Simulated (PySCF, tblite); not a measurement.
**C₅H₁₄AsGa: geometry, infrared bands and NMR shifts**

Wanted: the infrared bands and NMR shifts of C₅H₁₄AsGa (`[H][As@OH25+]([H])([H])[GaH2-][CH2]CCC=C`), by calculation.

Computed with tblite 0.8.0 and PySCF 2.14.0, with density-fitted response routines of our own, on a single molecule in the gas phase. Atoms are numbered from 0 throughout.

**1. The starting structure**

21 atoms, charge 0, multiplicity 1; geometry from: force field or distance geometry start.

Bonds of the start (Å): C0–C1 1.32, C1–C2 1.51, C2–C3 1.51, C3–C4 1.49, C4–Ga5 1.97, Ga5–As6 2.48, C0–H7 1.06, C0–H8 1.10, C1–H9 1.09, C2–H10 1.11, C2–H11 1.12, C3–H12 1.12, C3–H13 1.12, C4–H14 1.14, C4–H15 1.13, Ga5–H16 1.62, Ga5–H17 1.60, As6–H18 1.57, As6–H19 1.54, As6–H20 1.57.

**2. Optimising the geometry with GFN2-xTB**

What the job is given:

```
{"job": {"kind": "relax", "xc": "GFN2-xTB", "basis": "xTB"}, "charge": 0, "multiplicity": 1}
C     -3.642100    -0.939100    -0.211200
C     -2.916400    -0.117900     0.519900
C     -1.432500    -0.287700     0.721400
C     -0.796500     0.972000     0.192300
C      0.688700     0.985800     0.314000
Ga     1.662100    -0.428100    -0.652400
As     4.040100    -0.145300    -0.011900
H     -3.286900    -1.780600    -0.743900
H     -4.712800    -0.708800    -0.264400
H     -3.381100     0.717000     1.043400
H     -1.273700    -0.482800     1.799900
H     -1.153200    -1.152800     0.075100
H     -1.192200     1.816000     0.809600
H     -1.100800     1.062400    -0.878100
H      1.032300     2.002400    -0.067500
H      0.953200     1.010800     1.411200
H      1.267600    -1.920500    -0.145500
H      1.576000    -0.343200    -2.249700
H      4.582100    -1.441800     0.698500
H      4.932300     0.165900    -1.231600
H      4.144600     1.033200     1.025300
```

Command:

```console
$ OMP_NUM_THREADS=1 python probes_run.py task.json out
```

The driver reads the jobs from task.json and runs them one after another.

What it wrote:

```text
step      E/eV     max force
  0    -579.22730    2.030
  1    -579.47509    1.435
  2    -579.73172    1.111
  3    -579.96635    1.622
  4    -580.15437    1.042
  5    -580.25225    0.671
  6    -580.29826    0.546
  7    -580.32443    0.534
  8    -580.34183    0.374
  9    -580.35458    0.298
 10    -580.37042    0.393
 11    -580.38619    0.414
 12    -580.40167    0.267
 13    -580.41349    0.261
 14    -580.42259    0.246
 15    -580.43101    0.227
 16    -580.44018    0.235
 17    -580.45002    0.226
 18    -580.45878    0.188
 19    -580.46409    0.133
 20    -580.46675    0.102
 21    -580.46892    0.104
 22    -580.47123    0.124
 23    -580.47339    0.109
 24    -580.47532    0.106
 25    -580.47715    0.091
 26    -580.47889    0.100
 27    -580.48022    0.084
 28    -580.48106    0.060
 29    -580.48165    0.052
 30    -580.48220    0.065
 31    -580.48267    0.049
 32    -580.48299    0.039
 33    -580.48323    0.033
 34    -580.48346    0.040
 35    -580.48366    0.037
 36    -580.48383    0.031
 37    -580.48398    0.026
 38    -580.48419    0.049
 39    -580.48450    0.065
 40    -580.48487    0.054
 41    -580.48524    0.047
 42    -580.48559    0.039
 43    -580.48596    0.064
 44    -580.48637    0.073
 45    -580.48677    0.063
 46    -580.48713    0.064
 47    -580.48748    0.047
 48    -580.48782    0.051
 49    -580.48817    0.049
 50    -580.48852    0.058
 51    -580.48892    0.057
 52    -580.48937    0.066
 53    -580.48982    0.055
 54    -580.49019    0.045
 55    -580.49057    0.055
 56    -580.49103    0.067
 57    -580.49163    0.089
 58    -580.49231    0.078
 59    -580.49301    0.067
 60    -580.49380    0.070
 61    -580.49479    0.093
 62    -580.49594    0.107
 63    -580.49699    0.080
 64    -580.49781    0.072
 65    -580.49850    0.074
 66    -580.49913    0.077
 67    -580.49954    0.056
 68    -580.49997    0.049
 69    -580.50026    0.036
 70    -580.50065    0.043
 71    -580.50096    0.046
 72    -580.50145    0.043
 73    -580.50184    0.043
 74    -580.50226    0.047
 75    -580.50273    0.046
 76    -580.50325    0.055
 77    -580.50367    0.050
 78    -580.50396    0.041
 79    -580.50422    0.043
 80    -580.50454    0.054
 81    -580.50496    0.061
 82    -580.50535    0.048
 83    -580.50563    0.037
 84    -580.50582    0.037
 85    -580.50601    0.047
 86    -580.50620    0.052
 87    -580.50640    0.043
 88    -580.50657    0.026
 89    -580.50672    0.031
 90    -580.50688    0.042
 91    -580.50707    0.041
 92    -580.50729    0.038
 93    -580.50751    0.041
 94    -580.50772    0.038
 95    -580.50790    0.040
 96    -580.50808    0.037
 97    -580.50825    0.028
 98    -580.50842    0.030
 99    -580.50857    0.028
100    -580.50870    0.022
101    -580.50880    0.020
102    -580.50888    0.021
103    -580.50896    0.023
104    -580.50904    0.025
105    -580.50911    0.019
106    -580.50917    0.014
107    -580.50921    0.013
108    -580.50924    0.013
109    -580.50928    0.013
110    -580.50932    0.014
111    -580.50936    0.014
112    -580.50941    0.016
113    -580.50945    0.021
114    -580.50951    0.019
115    -580.50956    0.020
116    -580.50960    0.023
117    -580.50963    0.014
118    -580.50967    0.015
119    -580.50972    0.020
120    -580.50977    0.020
121    -580.50982    0.017
122    -580.50987    0.017
123    -580.50993    0.019
124    -580.51001    0.028
125    -580.51012    0.030
126    -580.51023    0.023
127    -580.51033    0.017
128    -580.51041    0.022
129    -580.51048    0.028
130    -580.51053    0.023
131    -580.51057    0.014
132    -580.51060    0.013
133    -580.51063    0.015
134    -580.51066    0.020
135    -580.51070    0.017
136    -580.51074    0.014
137    -580.51079    0.018
138    -580.51085    0.026
139    -580.51096    0.033
140    -580.51112    0.032
141    -580.51133    0.031
142    -580.51157    0.033
143    -580.51184    0.037
144    -580.51213    0.045
145    -580.51207    0.089
146    -580.51256    0.041
147    -580.51273    0.032
148    -580.51300    0.023
149    -580.51306    0.023
150    -580.51315    0.018
151    -580.51321    0.014
152    -580.51329    0.017
153    -580.51336    0.018
154    -580.51342    0.022
155    -580.51348    0.023
156    -580.51354    0.022
157    -580.51362    0.021
158    -580.51371    0.028
159    -580.51384    0.031
160    -580.51397    0.028
161    -580.51410    0.030
162    -580.51420    0.022
163    -580.51427    0.018
164    -580.51430    0.015
165    -580.51435    0.014
166    -580.51439    0.015
167    -580.51444    0.016
168    -580.51450    0.014
169    -580.51457    0.018
170    -580.51463    0.021
171    -580.51470    0.021
172    -580.51479    0.026
173    -580.51493    0.026
174    -580.51514    0.030
175    -580.51537    0.041
176    -580.51560    0.043
177    -580.51581    0.052
178    -580.51598    0.045
179    -580.51614    0.036
180    -580.51631    0.034
181    -580.51650    0.032
182    -580.51670    0.041
183    -580.51693    0.037
184    -580.51711    0.031
185    -580.51726    0.025
186    -580.51737    0.022
187    -580.51745    0.033
188    -580.51749    0.019
189    -580.51754    0.014
190    -580.51760    0.013
191    -580.51764    0.014
192    -580.51769    0.013
193    -580.51771    0.010
```

Hardware: 1 thread of Arm Neoverse N1, shared host.

Along the way: (not every step is listed)

| step | energy from step 0 (eV) | largest force (eV/Å) |
| --- | --- | --- |
| 0 | 0.0000 | 2.0304 |
| 1 | -0.2478 | 1.4351 |
| 2 | -0.5044 | 1.1109 |
| 3 | -0.7391 | 1.6216 |
| 4 | -0.9271 | 1.0418 |
| 5 | -1.0249 | 0.6713 |
| 6 | -1.0710 | 0.5465 |
| 7 | -1.0971 | 0.5341 |
| 8 | -1.1145 | 0.3736 |
| 26 | -1.2516 | 0.0997 |
| 44 | -1.2591 | 0.0730 |
| 62 | -1.2686 | 0.1070 |
| 80 | -1.2772 | 0.0541 |
| 98 | -1.2811 | 0.0301 |
| 116 | -1.2823 | 0.0227 |
| 134 | -1.2834 | 0.0200 |
| 152 | -1.2860 | 0.0175 |
| 170 | -1.2873 | 0.0214 |
| 188 | -1.2902 | 0.0191 |
| 189 | -1.2902 | 0.0141 |
| 190 | -1.2903 | 0.0131 |
| 191 | -1.2903 | 0.0143 |
| 192 | -1.2904 | 0.0131 |
| 193 | -1.2904 | 0.0095 |

Distances of close pairs at the start and the end, largest changes first:

| bond | before (Å) | after (Å) | change (Å) |
| --- | --- | --- | --- |
| Ga5–As6 | 2.479 | 2.805 | +0.326 |
| As6–H18 | 1.575 | 1.490 | -0.084 |
| As6–H20 | 1.573 | 1.492 | -0.082 |
| C4–Ga5 | 1.970 | 2.033 | +0.063 |
| C3–C4 | 1.490 | 1.534 | +0.044 |
| As6–H19 | 1.543 | 1.502 | -0.041 |
| Ga5–H16 | 1.625 | 1.585 | -0.040 |
| C4–H14 | 1.139 | 1.100 | -0.039 |

The final coordinates are the input of the step that follows.

**3. Vibrational analysis with GFN2-xTB**

What the job is given:

```
{"job": {"kind": "ir", "xc": "GFN2-xTB", "basis": "xTB"}, "charge": 0, "multiplicity": 1}
C     -3.747196    -0.839936    -0.283965
C     -3.000594    -0.149389     0.556500
C     -1.510095    -0.213149     0.618520
C     -0.857027     1.107293     0.197494
C      0.667338     1.021969     0.344884
Ga     1.357126    -0.692333    -0.502707
As     4.092905    -0.083323    -0.391668
H     -3.311403    -1.530514    -0.988095
H     -4.820289    -0.752825    -0.302067
H     -3.458758     0.541356     1.253817
H     -1.189060    -0.455433     1.639167
H     -1.138817    -1.011127    -0.052099
H     -1.262491     1.926999     0.800497
H     -1.113745     1.304829    -0.848724
H      1.121209     1.928751    -0.082157
H      0.924775     1.030155     1.416230
H      1.742474    -1.963215     0.362004
H      1.219046    -1.021975    -2.033843
H      4.940646    -1.243235     0.005163
H      5.318818     0.762501    -0.588549
H      4.016216     0.349542     1.033829
```

What it wrote:

```text
mode    cm-1     km/mol
  1      16.2      0.16
  2      29.2      0.33
  3      58.2      0.24
  4      62.6      0.32
  5      78.9      0.54
  6      85.1      0.68
  7     103.2      1.08
  8     116.1      7.36
  9     143.7     14.64
 10     158.8      1.07
 11     239.0      1.49
 12     316.1     48.59
 13     357.2      7.71
 14     395.9     12.49
 15     441.9      3.67
 16     496.6    425.13
 17     521.8    141.15
 18     636.9      2.11
 19     647.3    130.49
 20     713.3    401.27
 21     808.1      1.70
 22     896.1     14.17
 23     939.4     12.44
 24     950.7      4.09
 25     960.8    332.94
 26     989.3      8.40
 27    1000.2     96.70
 28    1018.7     91.22
 29    1019.1     22.93
 30    1058.3      4.62
 31    1077.0      9.07
 32    1138.4      3.08
 33    1179.2      8.72
 34    1231.7      3.69
 35    1255.5      0.70
 36    1265.0      1.15
 37    1295.2      1.85
 38    1336.2      3.76
 39    1413.3      3.25
 40    1444.1      1.55
 41    1451.9      3.64
 42    1488.0      1.32
 43    1528.5    314.66
 44    1598.1    544.68
 45    1719.7     15.77
 46    1907.0    742.10
 47    1980.7    652.68
 48    1995.9    345.96
 49    2793.9    131.27
 50    2839.7     56.56
 51    2865.3     56.41
 52    2909.0     37.82
 53    2926.0     77.05
 54    2941.3     47.10
 55    3046.4     40.41
 56    3095.1     22.57
 57    3124.0     59.29
```

Which atoms move in the most intense modes:

| cm⁻¹ | km/mol | atoms |
| --- | --- | --- |
| 497 | 425.1 | H16 54 %, H17 26 % |
| 713 | 401.3 | H16 50 %, H17 46 % |
| 961 | 332.9 | H19 36 %, H18 34 %, H20 24 % |
| 1528 | 314.7 | H16 88 % |
| 1598 | 544.7 | H17 89 % |
| 1907 | 742.1 | H19 98 % |
| 1981 | 652.7 | H20 56 %, H18 43 % |
| 1996 | 346.0 | H18 56 %, H20 43 % |

**4. Shielding tensors: PBE0/pcSseg-1**

Same as in step 3 but for these lines:

```diff
@@ -1,2 +1,2 @@
-{"job": {"kind": "ir", "xc": "GFN2-xTB", "basis": "xTB"}, "charge": 0, "multiplicity": 1}
+{"job": {"kind": "nmr", "xc": "PBE0", "basis": "pcSseg-1"}, "charge": 0, "multiplicity": 1}
 C     -3.747196    -0.839936    -0.283965
```

Level: GIAO PBE0/pcSseg-1 NMR shielding, non-relativistic, gas phase.

What it wrote:

```text
coarse grid: 75256 points
cycle   1  E = -4358.2641577192  dE = -1.014e+00  |g| = 1.213e+00  |ddm| = 4.064e+00
cycle   2  E = -4358.2139160143  dE =  5.024e-02  |g| = 1.256e+00  |ddm| = 1.239e+00
cycle   3  E = -4358.3787767434  dE = -1.649e-01  |g| = 1.609e-01  |ddm| = 8.151e-01
cycle   4  E = -4358.3822377688  dE = -3.461e-03  |g| = 4.932e-02  |ddm| = 1.455e-01
cycle   5  E = -4358.3826874596  dE = -4.497e-04  |g| = 9.293e-03  |ddm| = 4.504e-02
cycle   6  E = -4358.3827074743  dE = -2.001e-05  |g| = 3.439e-03  |ddm| = 1.070e-02
cycle   7  E = -4358.3827100421  dE = -2.568e-06  |g| = 1.076e-03  |ddm| = 3.408e-03
final grid: 157616 points
cycle   8  E = -4358.3827283350  dE =  3.295e-07  |g| = 1.690e-03  |ddm| = 3.427e-03
cycle   9  E = -4358.3827270344  dE =  1.301e-06  |g| = 2.832e-03  |ddm| = 3.663e-03
cycle  10  E = -4358.3827290711  dE = -2.037e-06  |g| = 1.744e-04  |ddm| = 2.236e-03
cycle  11  E = -4358.3827290798  dE = -8.749e-09  |g| = 2.474e-05  |ddm| = 1.886e-04
cycle  12  E = -4358.3827290799  dE = -1.037e-10  |g| = 5.222e-06  |ddm| = 2.304e-05
converged SCF energy = -4358.3827290799

GIAO shielding tensors (ppm)
atom      isotropic    diamagn.    paramagn.     s11        s22        s33       span
  0 C       66.000     252.797    -186.797    -44.750     86.065    156.686    201.436
  1 C       38.914     254.653    -215.739    -84.388     46.181    154.949    239.337
  2 C      138.136     250.906    -112.770    116.601    134.614    163.193     46.593
  3 C      152.316     250.119     -97.803    139.649    150.507    166.793     27.145
  4 C      165.629     252.501     -86.872    145.155    160.694    191.038     45.883
  5 Ga    1380.729    2638.684   -1257.955   1260.586   1427.102   1454.500    193.914
  6 As    1933.876    2875.257    -941.382   1867.187   1934.625   1999.815    132.627
  7 H       26.384      31.927      -5.543     23.163     25.334     30.655      7.493
  8 H       26.523      26.209       0.314     23.747     25.332     30.490      6.743
  9 H       25.532      29.132      -3.600     23.100     24.737     28.761      5.660
 10 H       29.293      32.990      -3.697     25.266     30.377     32.235      6.969
 11 H       30.176      34.865      -4.689     24.896     31.258     34.374      9.478
 12 H       29.730      32.530      -2.800     24.381     28.856     35.953     11.572
 13 H       30.008      33.402      -3.395     26.267     29.506     34.249      7.982
 14 H       30.315      32.060      -1.745     24.478     30.265     36.202     11.724
 15 H       30.350      33.218      -2.868     25.303     30.558     35.190      9.887
 16 H       26.114      29.968      -3.854     18.840     24.607     34.896     16.057
 17 H       26.209      29.154      -2.946     19.382     23.449     35.795     16.413
 18 H       29.056      27.704       1.353     21.118     23.293     42.758     21.640
 19 H       28.817      26.565       2.252     21.173     22.427     42.851     21.678
 20 H       29.160      29.333      -0.173     21.363     25.323     40.795     19.432
```

Run time: 1.8 min. Hardware: 1 thread of Arm Neoverse N1, shared host; peak memory 1.1 GiB.

Shifts follow as δ = σ(reference) − σ, with reference shieldings (ppm) from runs at the same level and on the same kind of geometry: ¹H TMS 31.72, ¹³C TMS 186.9, ⁷⁵As AsH3 1989. The references are single molecules in the gas phase. Shifts against hydride references such as AlH4− lie on their own scale.

| atoms | environment | σ (ppm) | δ (ppm) |
| --- | --- | --- | --- |
| C1 | carbon bonded to 2 C, H | 38.9 | 148.0 |
| C0 | carbon bonded to C, 2 H | 66.0 | 120.9 |
| C2 | carbon bonded to 2 C, 2 H | 138.1 | 48.8 |
| C3 | carbon bonded to 2 C, 2 H | 152.3 | 34.6 |
| C4 | carbon bonded to C, Ga, 2 H | 165.6 | 21.3 |
| H9 | hydrogen on a carbon bonded to 2 C | 25.53 | 6.18 |
| H16 | hydrogen on a Ga bonded to C, As | 26.11 | 5.60 |
| H17 | hydrogen on a Ga bonded to C, As | 26.21 | 5.51 |
| H7 | hydrogen on a carbon bonded to C | 26.38 | 5.33 |
| H8 | hydrogen on a carbon bonded to C | 26.52 | 5.19 |
| H19 | hydrogen on an arsenic bonded to Ga | 28.82 | 2.90 |
| H18 | hydrogen on an arsenic bonded to Ga | 29.06 | 2.66 |
| H20 | hydrogen on an arsenic bonded to Ga | 29.16 | 2.56 |
| H10 | hydrogen on a carbon bonded to 2 C | 29.29 | 2.42 |
| H12 | hydrogen on a carbon bonded to 2 C | 29.73 | 1.99 |
| H13 | hydrogen on a carbon bonded to 2 C | 30.01 | 1.71 |
| H11 | hydrogen on a carbon bonded to 2 C | 30.18 | 1.54 |
| H14 | hydrogen on a carbon bonded to C, Ga | 30.32 | 1.40 |
| H15 | hydrogen on a carbon bonded to C, Ga | 30.35 | 1.37 |
| Ga5 | Ga bonded to C, As, 2 H | 1381 | – |
| As6 | arsenic bonded to Ga, 3 H | 1934 | 55 |

Charges from the same density, by scheme (e):

| atoms | Mulliken | IAO | Hirshfeld | ESP fit |
| --- | --- | --- | --- | --- |
| C0 | -0.15 | -0.33 | -0.11 | -0.45 |
| C1 | -0.20 | -0.13 | -0.04 | -0.25 |
| C2 | -0.26 | -0.24 | -0.06 | 0.03 |
| C3 | -0.22 | -0.23 | -0.07 | 0.07 |
| C4 | -0.57 | -0.53 | -0.19 | -0.47 |
| Ga5 | 0.43 | 0.30 | 0.28 | 0.31 |
| As6 | -0.19 | 0.23 | 0.20 | 0.09 |

Mayer bond orders: C0–C1 2.00, C1–C2 1.05, C2–C3 1.01, C3–C4 1.04, C4–Ga5 0.83, Ga5–As6 0.20.

**5. Results**

| quantity | value |
| --- | --- |
| strongest single infrared mode (GFN2-xTB) | 1907 cm⁻¹, 742 km/mol |
| zero-point energy (GFN2-xTB) | 97.4 kcal/mol |
| ¹³C shifts against TMS (PBE0/pcSseg-1) | 148.0, 120.9, 48.8, 34.6, 21.3 ppm |
| ¹H shifts against TMS (PBE0/pcSseg-1) | 6.18, 5.60, 5.51, 5.33, 5.19, 2.90, 2.66, 2.56, 2.42, 1.99, 1.71, 1.54, 1.40, 1.37 ppm |
| ⁷⁵As shifts against AsH3 (PBE0/pcSseg-1) | 55 ppm |
| shieldings of Ga (PBE0/pcSseg-1) | Ga5 1380.7 ppm |

Over 193 steps the energy fell by 1.290 eV; of the close pairs, Ga5–As6 changed most, 2.479 to 2.805 Å. No mode is imaginary among the 57: a minimum at this level. The strongest single mode, at 1907 cm⁻¹, moves mainly H19. Unscaled tight-binding wavenumbers are off by several per cent, some by more. Its intensities can rank the bands wrongly. At PBE0/pcSseg-1: The largest span, 239 ppm, is at C1, where the paramagnetic term is -216 ppm. Spin-orbit coupling is left out, which matters for shieldings and couplings at and beside the heavy atoms.
